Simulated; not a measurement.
# F₂H₅NSi: search for a transition state

Aim: find the saddle point of a four-centre ligand exchange that is to form Si1–H7, N2–H6 and break Si1–N2, H6–H7, prove it by its vibrations, and relax downhill on both sides to see what it joins.

The runs use an electronic-structure code, Gaussian basis; PBE0-D4, def2-SVP first, then def2-TZVP.

31 further runs of the same task are left out: 31 set aside as unsound or not needed.

### Step 1. The starting structure

The guess: 9 atoms, charge 0, spin multiplicity 1.

Atoms are counted from 1 here; the program's logs count them from 0.

Bond lengths: Si1–F3 1.616 Å, Si1–F4 1.592 Å, Si1–H5 1.438 Å, N2–H8 1.015 Å, N2–H9 1.012 Å. Angles: F3–Si1–F4 99.9°, F3–Si1–H5 98.3°, F4–Si1–H5 117.2°, H8–N2–H9 107.1°.

As a file:

| atom | x (Å) | y (Å) | z (Å) |
| --- | --- | --- | --- |
| Si1 | -0.8547 | -0.3004 | -0.2294 |
| N2 | 1.1775 | 0.2120 | 0.0902 |
| F3 | -0.4920 | -1.6243 | -1.0822 |
| F4 | -1.1774 | -0.9638 | 1.1809 |
| H5 | -1.9717 | 0.1515 | -1.0143 |
| H6 | 0.4348 | 1.2155 | 0.5940 |
| H7 | -0.5374 | 1.3681 | 0.5677 |
| H8 | 1.7100 | -0.4503 | 0.6443 |
| H9 | 1.7109 | 0.3918 | -0.7512 |

Distances that are to change: Si1–H7 1.88 Å, N2–H6 1.35 Å, Si1–N2 2.12 Å, H6–H7 0.98 Å.

### Step 2. Constrained relaxation of the guess

Input file hold/in.yaml:

```yaml
crystal:
  periodic: [false, false, false]
  atoms:
    - {symbol: Si, position_ang: [-0.854700, -0.300400, -0.229400]}
    - {symbol: N, position_ang: [1.177500, 0.212000, 0.090200]}
    - {symbol: F, position_ang: [-0.492000, -1.624300, -1.082200]}
    - {symbol: F, position_ang: [-1.177400, -0.963800, 1.180900]}
    - {symbol: H, position_ang: [-1.971700, 0.151500, -1.014300]}
    - {symbol: H, position_ang: [0.434800, 1.215500, 0.594000]}
    - {symbol: H, position_ang: [-0.537400, 1.368100, 0.567700]}
    - {symbol: H, position_ang: [1.710000, -0.450300, 0.644300]}
    - {symbol: H, position_ang: [1.710900, 0.391800, -0.751200]}
basis:
  gaussian: {orbitals: def2-SVP}
hamiltonian: {xc: pbe0, dispersion: d4}
relax: {f_tol: 0.08, max_steps: 120, escape_saddle: false, constraints: [{distance: [0, 6]}, {distance: [1, 5]}, {distance: [0, 1]}, {distance: [5, 6]}]}
```

No record of the launch command was kept for these runs.

After this run come: Saddle search in the small basis; Saddle search in triple zeta; Checking the order of the point; Relaxing after a step of 0.30 Å one way along the mode; Relaxing after a step of 0.30 Å the other way along the mode.

Q: Predict the outcome of this session. Wanted: imaginary mode; barrier from the start side; barrier from the end side; energy of the step; pairs that change; zero-point energy at the saddle.

The runs gave:

| quantity | value |
| --- | --- |
| imaginary mode | 1430i cm⁻¹ |
| barrier from the start side | 1.948 eV |
| barrier from the end side | 1.682 eV |
| energy of the step | +0.266 eV |
| pairs that change | Si1–H7 formed, N2–H6 formed, Si1–N2 broken, H6–H7 broken |
| zero-point energy at the saddle | 1.523 eV |

In words: One imaginary mode, 1430i cm⁻¹, makes this a first-order saddle. Going downhill both ways gives the intended start and end. At PBE0-D4/def2-TZVP the electronic barrier is 1.948 eV, about 76 kT at 298 K, and the step runs 0.266 eV uphill. With so stiff a mode tunnelling counts: Wigner's rough correction is a factor of 3.0 at 298 K. Lower complexes than these ends may exist.

Run times: 135 of the runs behind this (inputs of 2 to 9 atoms) took 0.05 to 62 s of wall time each (median 1.4 s), on 4 threads (processor not recorded). For example: PBE0-D4/def2-TZVP relaxation (4 runs, 2 to 7 atoms), 0.1 to 9.5 s each; PBE0-D4/def2-SVP (9 atoms), 9 s; PBE0-D4/def2-TZVP vibrational analysis (7 runs, 2 to 9 atoms), 0.15 to 56 s each; PBE0-D4/def2-TZVP (2 runs, 9 atoms), 25 to 59 s each. The times give a sense of scale, and aren't a controlled comparison. The program was a development build.
